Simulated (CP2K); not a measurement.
**CH7BSSi (SMILES B[SiH2]SC): GFN1-xTB**

Aim: the energy difference between two shapes of CH7BSSi at GFN1-xTB, from 2 runs. 

The results are computed with CP2K 2026.2.

3 further runs of the same task are left out: 2 that didn't finish, 1 set aside as unsound or not needed.

## (1) The structure to begin with

CH7BSSi has 11 atoms, charge 0, and is taken as a singlet. As SMILES, `B[SiH2]SC`. The shape comes from a force field and isn't a relaxed structure. This is one conformer, not always the lowest.

Bond lengths: B1–Si2 1.879 Å, Si2–S3 2.131 Å, S3–C4 1.743 Å, B1–H5 1.244 Å, B1–H6 1.186 Å, Si2–H7 1.493 Å, Si2–H8 1.460 Å, C4–H9 1.131 Å, C4–H10 1.086 Å, C4–H11 1.187 Å. Some angles: B1–Si2–S3 108.6°, Si2–S3–C4 96.6°, B1–Si2–H7 110.2°, B1–Si2–H8 111.4°, S3–Si2–H7 109.0°, S3–Si2–H8 110.1°, Si2–B1–H5 120.2°, Si2–B1–H6 124.5°, S3–C4–H9 112.0°, S3–C4–H10 114.6°.

## (2) A single-point energy at GFN1-xTB

File molecule.pdb:

```
HETATM    1 B    MOL A   1      -1.009   1.529  -0.343  1.00  0.00           B
HETATM    2 Si   MOL A   1       0.661   0.758  -0.729  1.00  0.00          SI
HETATM    3 S    MOL A   1       1.346  -0.283   1.000  1.00  0.00           S
HETATM    4 C    MOL A   1       0.242  -1.626   0.874  1.00  0.00           C
HETATM    5 H    MOL A   1      -1.607   2.192  -1.209  1.00  0.00           H
HETATM    6 H    MOL A   1      -1.554   1.458   0.708  1.00  0.00           H
HETATM    7 H    MOL A   1       1.650   1.820  -1.080  1.00  0.00           H
HETATM    8 H    MOL A   1       0.575  -0.157  -1.863  1.00  0.00           H
HETATM    9 H    MOL A   1       0.346  -2.343   1.743  1.00  0.00           H
HETATM   10 H    MOL A   1       0.291  -2.164  -0.068  1.00  0.00           H
HETATM   11 H    MOL A   1      -0.875  -1.240   0.987  1.00  0.00           H
END
```

File mol.inp:

```
&GLOBAL
 PROJECT mol
 RUN_TYPE ENERGY
 PRINT_LEVEL MEDIUM
&END GLOBAL

&FORCE_EVAL
 METHOD QS
 &DFT
  &QS
   METHOD XTB
   EPS_DEFAULT 1.0E-10
   &XTB
    GFN_TYPE 1
    CHECK_ATOMIC_CHARGES F
   &END XTB
  &END QS
  &POISSON
   PERIODIC NONE
   POISSON_SOLVER ANALYTIC
  &END POISSON
  # self-consistent field
  &SCF
   SCF_GUESS ATOMIC
   EPS_SCF 1.0E-07
   MAX_SCF 100
   ADDED_MOS 4
   &DIAGONALIZATION
    ALGORITHM STANDARD
   &END DIAGONALIZATION
   &MIXING
    METHOD DIRECT_P_MIXING
    ALPHA 0.4
   &END MIXING
   &SMEAR ON
    METHOD FERMI_DIRAC
    ELECTRONIC_TEMPERATURE [K] 300
   &END SMEAR
  &END SCF
  &PRINT
   &MOMENTS
    PERIODIC F
    REFERENCE COM
    MAX_MOMENT 1
   &END MOMENTS
   &MO ON
    ENERGIES T
    OCCUPATION_NUMBERS T
    NDIGITS 6
    &EACH
     QS_SCF 0
    &END EACH
    ADD_LAST NUMERIC
   &END MO
   &HIRSHFELD OFF
   &END HIRSHFELD
  &END PRINT
 &END DFT
 &SUBSYS
  # box in angstrom
  &CELL
   ABC 13.3 14.5 13.6
   PERIODIC NONE
  &END CELL
  &TOPOLOGY
   COORD_FILE_NAME molecule.pdb
   COORD_FILE_FORMAT PDB
   CONN_FILE_FORMAT OFF
   &CENTER_COORDINATES
   &END CENTER_COORDINATES
  &END TOPOLOGY
 &END SUBSYS
&END FORCE_EVAL
```

Run with:

```
$ OMP_NUM_THREADS=1 cp2k.psmp -i mol.inp > mol.out 2>&1
```

The log of the run, shortened:

```text
CP2K| version string:                                       CP2K version 2026.2
[...]
 GLOBAL| Method name                                                        CP2K
[...]
 GLOBAL| Run type                                                         ENERGY
[...]
                             - Atoms:                                         11
[...]
                             - Spherical basis functions:                     40
[...]
 Number of electrons:                                                         24
[...]
     1 P_Mix/Diag. 0.40E+00    0.0     0.37353869       -12.7824118061 -1.28E+01
[...]
    15 DIIS/Diag.  0.50E-07    0.0     0.00000006       -12.8073930636 -6.04E-14
  *** SCF run converged in    15 steps ***
[...]
  Fermi energy:                                                -0.36176085775517
[...]
 TB_DIPOLE| Moment [Debye]         -0.75101891      -0.72948595       0.02010541
 TB_DIPOLE| Derivative [a.u.]       0.00000000       0.00000000       0.00000000
[...]
 ENERGY| Total FORCE_EVAL ( QS ) energy [hartree]            -12.807393063635610
[...]
```

Wall time 0.92 s (1 thread of Intel Xeon 6975P-C (Granite Rapids), shared host); peak memory 0.19 GiB.

## (3) The distorted shape at the same level

File molecule.pdb:

```
HETATM    1 B    MOL A   1      -1.002   1.640  -0.483  1.00  0.00           B
HETATM    2 Si   MOL A   1       0.539   0.816  -0.724  1.00  0.00          SI
HETATM    3 S    MOL A   1       1.308  -0.240   0.930  1.00  0.00           S
HETATM    4 C    MOL A   1       0.334  -1.400   0.918  1.00  0.00           C
HETATM    5 H    MOL A   1      -1.468   2.056  -1.306  1.00  0.00           H
HETATM    6 H    MOL A   1      -1.753   1.527   0.640  1.00  0.00           H
HETATM    7 H    MOL A   1       1.552   1.823  -0.975  1.00  0.00           H
HETATM    8 H    MOL A   1       0.582  -0.229  -1.837  1.00  0.00           H
HETATM    9 H    MOL A   1       0.249  -2.311   1.766  1.00  0.00           H
HETATM   10 H    MOL A   1       0.330  -2.089  -0.103  1.00  0.00           H
HETATM   11 H    MOL A   1      -0.824  -1.199   1.039  1.00  0.00           H
END
```

File gas.inp:

```
&GLOBAL
  PROJECT_NAME gas
  RUN_TYPE ENERGY
  PRINT_LEVEL MEDIUM
&END GLOBAL

&FORCE_EVAL
  METHOD QUICKSTEP
  &DFT
    CHARGE 0
    MULTIPLICITY 1
    &QS
      METHOD XTB
      EPS_DEFAULT 1.0E-10
      &XTB
        GFN_TYPE 1
        CHECK_ATOMIC_CHARGES F
      &END XTB
    &END QS
    &POISSON
      PERIODIC NONE
      POISSON_SOLVER ANALYTIC
    &END POISSON
    &SCF
      SCF_GUESS ATOMIC
      EPS_SCF 1.0E-07
      MAX_SCF 100
      ADDED_MOS 4
      &DIAGONALIZATION
        ALGORITHM STANDARD
      &END DIAGONALIZATION
      &MIXING
        METHOD DIRECT_P_MIXING
        ALPHA 0.4
      &END MIXING
      &SMEAR ON
        METHOD FERMI_DIRAC
        ELECTRONIC_TEMPERATURE [K] 300
      &END SMEAR
    &END SCF
    &PRINT
      &MOMENTS
        PERIODIC F
        REFERENCE COM
        MAX_MOMENT 1
      &END MOMENTS
      &MO ON
        ENERGIES T
        OCCUPATION_NUMBERS T
        NDIGITS 6
        &EACH
          QS_SCF 0
        &END EACH
        ADD_LAST NUMERIC
      &END MO
      &HIRSHFELD OFF
      &END HIRSHFELD
    &END PRINT
  &END DFT
  &SUBSYS
    &CELL
      ABC [angstrom] 13.3 14.4 13.6
      PERIODIC NONE
    &END CELL
    &TOPOLOGY
      COORD_FILE_NAME molecule.pdb
      COORD_FILE_FORMAT PDB
      CONN_FILE_FORMAT OFF
      &CENTER_COORDINATES
      &END CENTER_COORDINATES
    &END TOPOLOGY
  &END SUBSYS
&END FORCE_EVAL
```

Run with:

```
$ OMP_NUM_THREADS=1 cp2k.psmp -i gas.inp > gas.out 2>&1
```

The log of the run, shortened:

```text
CP2K| version string:                                       CP2K version 2026.2
[...]
 GLOBAL| Method name                                                        CP2K
[...]
 GLOBAL| Run type                                                         ENERGY
[...]
                             - Atoms:                                         11
[...]
                             - Spherical basis functions:                     40
[...]
 Number of electrons:                                                         24
[...]
     1 P_Mix/Diag. 0.40E+00    0.0     0.62896928       -12.6637390734 -1.27E+01
[...]
    19 DIIS/Diag.  0.10E-06    0.0     0.00000008       -12.6860121368 -7.82E-14
  *** SCF run converged in    19 steps ***
[...]
  Fermi energy:                                                -0.36763079908301
[...]
 TB_DIPOLE| Moment [Debye]         -0.85749789       0.15314190      -0.32371617
 TB_DIPOLE| Derivative [a.u.]       0.00000000       0.00000000       0.00000000
[...]
 ENERGY| Total FORCE_EVAL ( QS ) energy [hartree]            -12.686012136767456
[...]
```

Wall time 0.98 s (1 thread of Intel Xeon 6975P-C (Granite Rapids), shared host); peak memory 0.19 GiB.

## (4) What came out

Level: GFN1-xTB.

| quantity | value |
| --- | --- |
| first shape: total energy | -12.80739 Eh |
| first shape: dipole moment (from atomic charges alone) | 1.05 D |
| first shape: HOMO energy | -10.97 eV |
| first shape: LUMO energy | -8.95 eV |
| first shape: HOMO–LUMO gap | 2.03 eV |
| first shape: dispersion energy | -10.57 kJ/mol |
| distorted shape: total energy | -12.68601 Eh |
| distorted shape: dipole moment (from atomic charges alone) | 0.93 D |
| distorted shape: HOMO energy | -10.74 eV |
| distorted shape: LUMO energy | -9.26 eV |
| distorted shape: HOMO–LUMO gap | 1.48 eV |
| distorted shape: dispersion energy | -10.74 kJ/mol |
| energy change with the atoms displaced | 3.303 eV |

With the atoms displaced the energy rises by 3.30 eV (76 kcal/mol). The first shape isn't relaxed at this level, so the change isn't measured from a minimum. The dipole (first shape) comes from point charges on the atoms alone, without atomic dipoles, so it is partial. The dipole (distorted shape) comes from point charges on the atoms alone, without atomic dipoles, so it is partial.
